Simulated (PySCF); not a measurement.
# CH4AlClS (SMILES [CH3][Al]([SH])[Cl]) at CCSD(T)/3-21G

Aim: the vertical ionisation energy of CH4AlClS at CCSD(T)/3-21G, from 2 runs. Input form: a Python script.

Program for the calculation: PySCF 2.14.0.

### 1 The system as given

The species is CH4AlClS (8 atoms), meant as a singlet with charge 0. As SMILES, `[CH3][Al]([SH])[Cl]`. Geometry: relaxed at PBE0-D4/def2-TZVP. This is one conformer, not always the lowest.

Bond lengths: C1–Al2 1.933 Å, Al2–S3 2.177 Å, Al2–Cl4 2.102 Å, C1–H5 1.094 Å, C1–H6 1.092 Å, C1–H7 1.094 Å, S3–H8 1.344 Å. Angles: C1–Al2–S3 122.1°, C1–Al2–Cl4 120.9°, S3–Al2–Cl4 117.0°, Al2–C1–H5 110.6°, Al2–C1–H6 111.8°, Al2–C1–H7 110.6°, Al2–S3–H8 93.1°, H5–C1–H6 108.3°, H5–C1–H7 107.0°, H6–C1–H7 108.3°.

### 2 The energy at CCSD(T)/3-21G

The input, input.xyz:

```xyz
8

C     -0.334100     1.323200    -0.264000
Al     0.071000    -0.559300    -0.098400
S      0.975200    -1.393500     1.697300
Cl    -0.348800    -1.896500    -1.664600
H     -1.400800     1.472800    -0.453600
H     -0.065100     1.877700     0.637700
H      0.205500     1.760200    -1.109000
H      0.989200    -2.641800     1.198900
```

The input, job.py:

```python
from pyscf import gto, cc

mol = gto.M(
    atom='input.xyz',
    max_memory=1860,
    basis='3-21g',
    verbose=3,
)

calc0 = mol.RHF()
calc0.conv_tol = 1e-10
calc0.kernel()
if not calc0.converged:
    calc0 = calc0.newton().run(calc0.mo_coeff, calc0.mo_occ)

mycc = cc.CCSD(calc0, frozen=16)
mycc.kernel()
e_t = mycc.ccsd_t()
energy = mycc.e_tot + e_t
print('Final energy', energy)
```

Command:

```console
$ OMP_NUM_THREADS=1 python job.py
```

Standard output:

```text
converged SCF energy = -1133.5573250764
E(CCSD) = -1133.812356078292  E_corr = -0.2550310018942517
CCSD(T) correction = -0.0053090259993537
Final energy -1133.8176651042913
```

Wall time 2.9 s (1 thread of Arm Neoverse V1, shared host); peak memory 0.15 GiB.

### 3 The doublet cation, same level

The input, calc.py:

```python
from pyscf import gto, scf, cc

mol = gto.M(
    atom='''
C     -0.631357     2.500486    -0.498888
Al     0.134171    -1.056924    -0.185949
S      1.842861    -2.633333     3.207432
Cl    -0.659136    -3.583866    -3.145638
H     -2.647128     2.783189    -0.857180
H     -0.123021     3.548339     1.205078
H      0.388339     3.326296    -2.095706
H      1.869317    -4.992278     2.265593
''',
    spin=1,
    basis='3-21g',
    unit='bohr',
    verbose=3,
    max_memory=1860,
    charge=1,
)

mf = scf.UHF(mol)
mf.conv_tol = 1e-10
mf.kernel()
if not mf.converged:
    mf = mf.newton().run(mf.mo_coeff, mf.mo_occ)

mycc = cc.CCSD(mf, frozen=16)
mycc.kernel()
e_t = mycc.ccsd_t()
e_final = mycc.e_tot + e_t
print('E(%s) = %.9f' % ('CCSD(T)', e_final))
```

Command:

```console
$ OMP_NUM_THREADS=1 python calc.py
```

Standard output:

```text
SCF not converged.
SCF energy = -1133.16421232374 after 50 cycles  <S^2> = 0.8064439  2S+1 = 2.0556691
converged SCF energy = -1133.20470111103  <S^2> = 0.75471406  2S+1 = 2.0047085
E(UCCSD) = -1133.448327460375  E_corr = -0.2436263493429286
UCCSD(T) correction = -0.00538646481367416
E(CCSD(T)) = -1133.453713925
```

Wall time 13 s (1 thread of Arm Neoverse V1, shared host); peak memory 0.22 GiB.

### 4 Summary of results

At CCSD(T)/3-21G, 16 core orbitals frozen:

| quantity | value |
| --- | --- |
| singlet CH4AlClS: total energy | -1133.81767 Eh |
| singlet CH4AlClS: dipole moment (Hartree–Fock density) | 1.81 D |
| singlet CH4AlClS: HOMO energy (Hartree–Fock orbitals) | -10.93 eV |
| singlet CH4AlClS: LUMO energy (Hartree–Fock orbitals) | 1.72 eV |
| singlet CH4AlClS: HOMO–LUMO gap (Hartree–Fock orbitals) | 12.65 eV |
| singlet CH4AlClS: correlation energy (16 core orbitals frozen) | -260.3 mEh |
| singlet CH4AlClS: (T) correction | -5.31 mEh |
| singlet CH4AlClS: T1 diagnostic | 0.012 |
| doublet cation: total energy | -1133.45371 Eh |
| doublet cation: HOMO energy (Hartree–Fock orbitals) (highest over α and β) | -16.62 eV |
| doublet cation: LUMO energy (Hartree–Fock orbitals) (lowest over α and β) | -8.44 eV |
| doublet cation: correlation energy (16 core orbitals frozen) | -249.0 mEh |
| doublet cation: (T) correction | -5.39 mEh |
| doublet cation: ⟨S²⟩ of the reference determinant | 0.755 |
| doublet cation: T1 diagnostic | 0.018 |
| vertical ionisation energy (to the doublet cation) | 9.904 eV |

In words: Removing an electron at fixed nuclei costs 9.90 eV (956 kJ/mol). Mulliken charges (singlet CH4AlClS) of the mean-field density run from -1.10 on C1 to +1.31 on Al2. The triples (singlet CH4AlClS) make up 2.0 % of the correlation energy. The triples (doublet cation) make up 2.2 % of the correlation energy.
